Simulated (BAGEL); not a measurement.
# doublet SiHBr+: levels of theory compared

Wanted: a comparison of 4 runs (UHF/STO-3G, UHF/3-21G, ROHF/6-31G*, ROHF/def2-TZVP) of doublet SiHBr+. 

The calculation is run with BAGEL 1.2.2.

22 further runs of the same task are left out: 3 that didn't finish, 19 set aside as unsound or not needed.

## Step 1: The molecule

SiHBr+ has 3 atoms, charge +1, and is taken as a doublet. As SMILES of the parent species, `[SiH]Br`. The coordinates come from a PBE0-D4/def2-TZVP relaxation. That shape belongs to the parent species and isn't relaxed for this state.

Bond lengths: Si1–Br2 2.245 Å, Si1–H3 1.527 Å. Angles: Br2–Si1–H3 94.0°.

## Step 2: A single-point energy at UHF/STO-3G (density fitting with qzvpp-jkfit) (run 1)

input.json

```json
{ "bagel": [

{
  "title": "molecule",
  "basis": "sto-3g",
  "df_basis": "qzvpp-jkfit",
  "angstrom": true,
  "geometry": [
    { "atom": "Si", "xyz": [      -0.624700,       0.521900,      -0.296100 ] },
    { "atom": "Br", "xyz": [       1.340900,       0.401500,       0.781400 ] },
    { "atom": "H", "xyz": [      -0.727100,      -0.988300,      -0.498600 ] }
  ]
},

{
  "title": "uhf",
  "charge": 1,
  "nopen": 1
},

{
  "title": "print",
  "file": "orbitals.molden",
  "orbitals": true
}

]}
```

Launch:

```console
$ BAGEL_NUM_THREADS=1 BAGEL input.json > input.out
```

What it wrote:

```text
* using 1 threads per process

  ===============================================================
  ===============================================================

  *** Geometry ***

  { "atom" : "Si", "xyz" : [     -1.180512,      0.986248,     -0.559548 ] },
  { "atom" : "Br", "xyz" : [      2.533934,      0.758725,      1.476632 ] },
  { "atom" : "H", "xyz" : [     -1.374020,     -1.867616,     -0.942217 ] },

  Number of auxiliary basis functions:      412

  Since a DF basis is specified, we compute 2- and 3-index integrals:
    o Being stored without compression. Storage requirement is 0.003 GB

  Number of basis functions:       28
  Number of electrons      :       50

    * METHOD: MOLECULE                             0.13

  *** Open-shell HF ***

  === Nuclear Repulsion ===
   126.9735841711

      * DIIS with orbital gradients will be used.

  === UHF iteration (sto-3g) ===
      0      -2830.49906523          0.02618114           0.04
      1      -2830.57684196          0.01417699           0.04
      2      -2830.59479885          0.00555109           0.04
      3      -2830.59853180          0.00135063           0.03
      4      -2830.59969003          0.00062114           0.03
      5      -2830.60002235          0.00031176           0.03
      6      -2830.60018143          0.00012619           0.04
      7      -2830.60020817          0.00007541           0.03
      8      -2830.60021620          0.00003929           0.03
      9      -2830.60021794          0.00002970           0.03
     10      -2830.60021957          0.00001318           0.03
     11      -2830.60021989          0.00000547           0.03
     12      -2830.60021993          0.00000227           0.03
     13      -2830.60021994          0.00000112           0.03
     14      -2830.60021994          0.00000029           0.04
     15      -2830.60021994          0.00000008           0.03
     16      -2830.60021994          0.00000003           0.03
     17      -2830.60021994          0.00000001           0.03
     18      -2830.60021994          0.00000000           0.03
    * SCF iteration converged.

    * S^2 (UHF) is 0.7736

    * Permanent dipole moment:
           (    2.424014,    -0.141779,     1.329439) a.u.

    * METHOD: UHF                                  0.76

    * METHOD: PRINT                                0.00

  ===============================================================
```

It took 1.4 s on 1 thread of AMD EPYC 7R43 (Zen 3), shared host; peak memory 0.077 GiB.

## Step 3: The energy at UHF/3-21G (density fitting with qzvpp-jkfit) (run 2)

job.json

```json
{ "bagel": [

{
  "title": "molecule",
  "basis": "3-21g",
  "df_basis": "qzvpp-jkfit",
  "angstrom": "true",
  "geometry": [
    { "atom": "Si", "xyz": [   -0.624700,    0.521900,   -0.296100 ] },
    { "atom": "Br", "xyz": [    1.340900,    0.401500,    0.781400 ] },
    { "atom": "H", "xyz": [   -0.727100,   -0.988300,   -0.498600 ] }
  ]
},
{
  "title": "uhf",
  "charge": 1,
  "nopen": 1
},
{
  "title": "print",
  "file": "orbitals.molden",
  "orbitals": "true"
}

]}
```

Launch:

```console
$ BAGEL_NUM_THREADS=1 BAGEL job.json > job.out
```

What it wrote:

```text
* using 1 threads per process

  ===============================================================
  ===============================================================

  *** Geometry ***

  { "atom" : "Si", "xyz" : [     -1.180512,      0.986248,     -0.559548 ] },
  { "atom" : "Br", "xyz" : [      2.533934,      0.758725,      1.476632 ] },
  { "atom" : "H", "xyz" : [     -1.374020,     -1.867616,     -0.942217 ] },

  Number of auxiliary basis functions:      412

  Since a DF basis is specified, we compute 2- and 3-index integrals:
    o Being stored without compression. Storage requirement is 0.005 GB

  Number of basis functions:       37
  Number of electrons      :       50

    * METHOD: MOLECULE                             0.14

  *** Open-shell HF ***

  === Nuclear Repulsion ===
   126.9735841711

      * DIIS with orbital gradients will be used.

  === UHF iteration (3-21g) ===
      0      -2847.59938660          0.02697765           0.06
      1      -2847.66313701          0.01721380           0.06
      2      -2847.67903763          0.00866699           0.06
      3      -2847.68501919          0.00128428           0.06
      4      -2847.68571763          0.00061770           0.05
      5      -2847.68592112          0.00024323           0.05
      6      -2847.68597967          0.00009183           0.05
      7      -2847.68599220          0.00005579           0.05
      8      -2847.68599717          0.00003007           0.05
      9      -2847.68599835          0.00001155           0.05
     10      -2847.68599841          0.00000593           0.06
     11      -2847.68599843          0.00000447           0.05
     12      -2847.68599845          0.00000207           0.05
     13      -2847.68599845          0.00000063           0.06
     14      -2847.68599845          0.00000032           0.05
     15      -2847.68599845          0.00000022           0.05
     16      -2847.68599845          0.00000011           0.06
     17      -2847.68599845          0.00000003           0.05
     18      -2847.68599845          0.00000002           0.05
     19      -2847.68599845          0.00000001           0.05
     20      -2847.68599845          0.00000000           0.05
    * SCF iteration converged.

    * S^2 (UHF) is 0.7691

    * Permanent dipole moment:
           (    2.487636,    -0.090374,     1.369653) a.u.

    * METHOD: UHF                                  1.31

    * METHOD: PRINT                                0.01

  ===============================================================
```

Run time: 2 s. Hardware: 1 thread of AMD EPYC 7R43 (Zen 3), shared host; peak memory 0.077 GiB.

Run 3 isn't shown in full; the table further down has it.

## Step 4: A single-point energy at ROHF/def2-TZVP (density fitting with qzvpp-jkfit) (run 4)

job.json

```json
{ "bagel": [

{
  "title": "molecule",
  "basis": "def2-tzvp.json",
  "df_basis": "qzvpp-jkfit",
  "angstrom": "true",
  "geometry": [
    { "atom": "Si", "xyz": [      -0.624700,       0.521900,      -0.296100 ] },
    { "atom": "Br", "xyz": [       1.340900,       0.401500,       0.781400 ] },
    { "atom": "H", "xyz": [      -0.727100,      -0.988300,      -0.498600 ] }
  ]
},

{ "title": "rohf", "charge": 1, "nopen": 1 },

{ "title": "print", "file": "orbitals.molden", "orbitals": "true" }

]}
```

The basis set def2-TZVP is read from a file made from the Basis Set Exchange's data (not shown).

Launch:

```console
$ BAGEL_NUM_THREADS=1 BAGEL job.json > job.out
```

What it wrote:

```text
* using 1 threads per process

  ===============================================================
  ===============================================================

  *** Geometry ***

  { "atom" : "Si", "xyz" : [     -1.180512,      0.986248,     -0.559548 ] },
  { "atom" : "Br", "xyz" : [      2.533934,      0.758725,      1.476632 ] },
  { "atom" : "H", "xyz" : [     -1.374020,     -1.867616,     -0.942217 ] },

  Number of auxiliary basis functions:      412

  Since a DF basis is specified, we compute 2- and 3-index integrals:
    o Being stored without compression. Storage requirement is 0.027 GB

  Number of basis functions:       91
  Number of electrons      :       50

    * METHOD: MOLECULE                             0.25

  *** Open-shell HF ***

  === Nuclear Repulsion ===
   126.9735841711

      * DIIS with orbital gradients will be used.

  === ROHF iteration (def2-tzvp.json) ===
      0      -2861.54177760          0.01892881           0.17
      1      -2861.59286314          0.01066983           0.17
      2      -2861.60424401          0.00688522           0.15
      3      -2861.61013289          0.00136170           0.16
      4      -2861.61122602          0.00091754           0.16
      5      -2861.61204623          0.00051087           0.16
      6      -2861.61240584          0.00012845           0.16
      7      -2861.61263190          0.00005068           0.15
      8      -2861.61265509          0.00002349           0.16
      9      -2861.61265390          0.00000896           0.15
     10      -2861.61265820          0.00000499           0.14
     11      -2861.61265824          0.00000159           0.14
     12      -2861.61265897          0.00000065           0.14
     13      -2861.61265914          0.00000028           0.14
     14      -2861.61265912          0.00000013           0.14
     15      -2861.61265912          0.00000005           0.14
     16      -2861.61265910          0.00000002           0.13
     17      -2861.61265910          0.00000001           0.13
    * SCF iteration converged.

    * S^2 (ROHF) is 0.7500

    * Permanent dipole moment:
           (    2.279825,    -0.116460,     1.251989) a.u.

    * METHOD: ROHF                                 3.01

    * METHOD: PRINT                                0.03

  ===============================================================
```

Run time: 3.9 s. Hardware: 1 thread of AMD EPYC 7R43 (Zen 3), shared host; peak memory 0.1 GiB.

## Step 5: The series

| run | level | energy (Eh) | ⟨S²⟩ | wall time |
| --- | --- | --- | --- | --- |
| 1 | UHF/STO-3G (density fitting with qzvpp-jkfit) | -2830.600220 | 0.774 | 1.4 s |
| 2 | UHF/3-21G (density fitting with qzvpp-jkfit) | -2847.685998 | 0.769 | 2 s |
| 3 | ROHF/6-31G* (density fitting with qzvpp-jkfit, spherical functions) | -2861.266216 | 0.750 | 2.3 s |
| 4 | ROHF/def2-TZVP (density fitting with qzvpp-jkfit) | -2861.612659 | 0.750 | 3.9 s |

## Step 6: Results

| quantity | value |
| --- | --- |
| run 4: total energy | -2861.61266 Eh |
| run 4: ⟨S²⟩ | 0.750 |

In words: In run 1 the basis is minimal, so the values are rough. All runs together took 9.6 s, the longest 3.9 s.
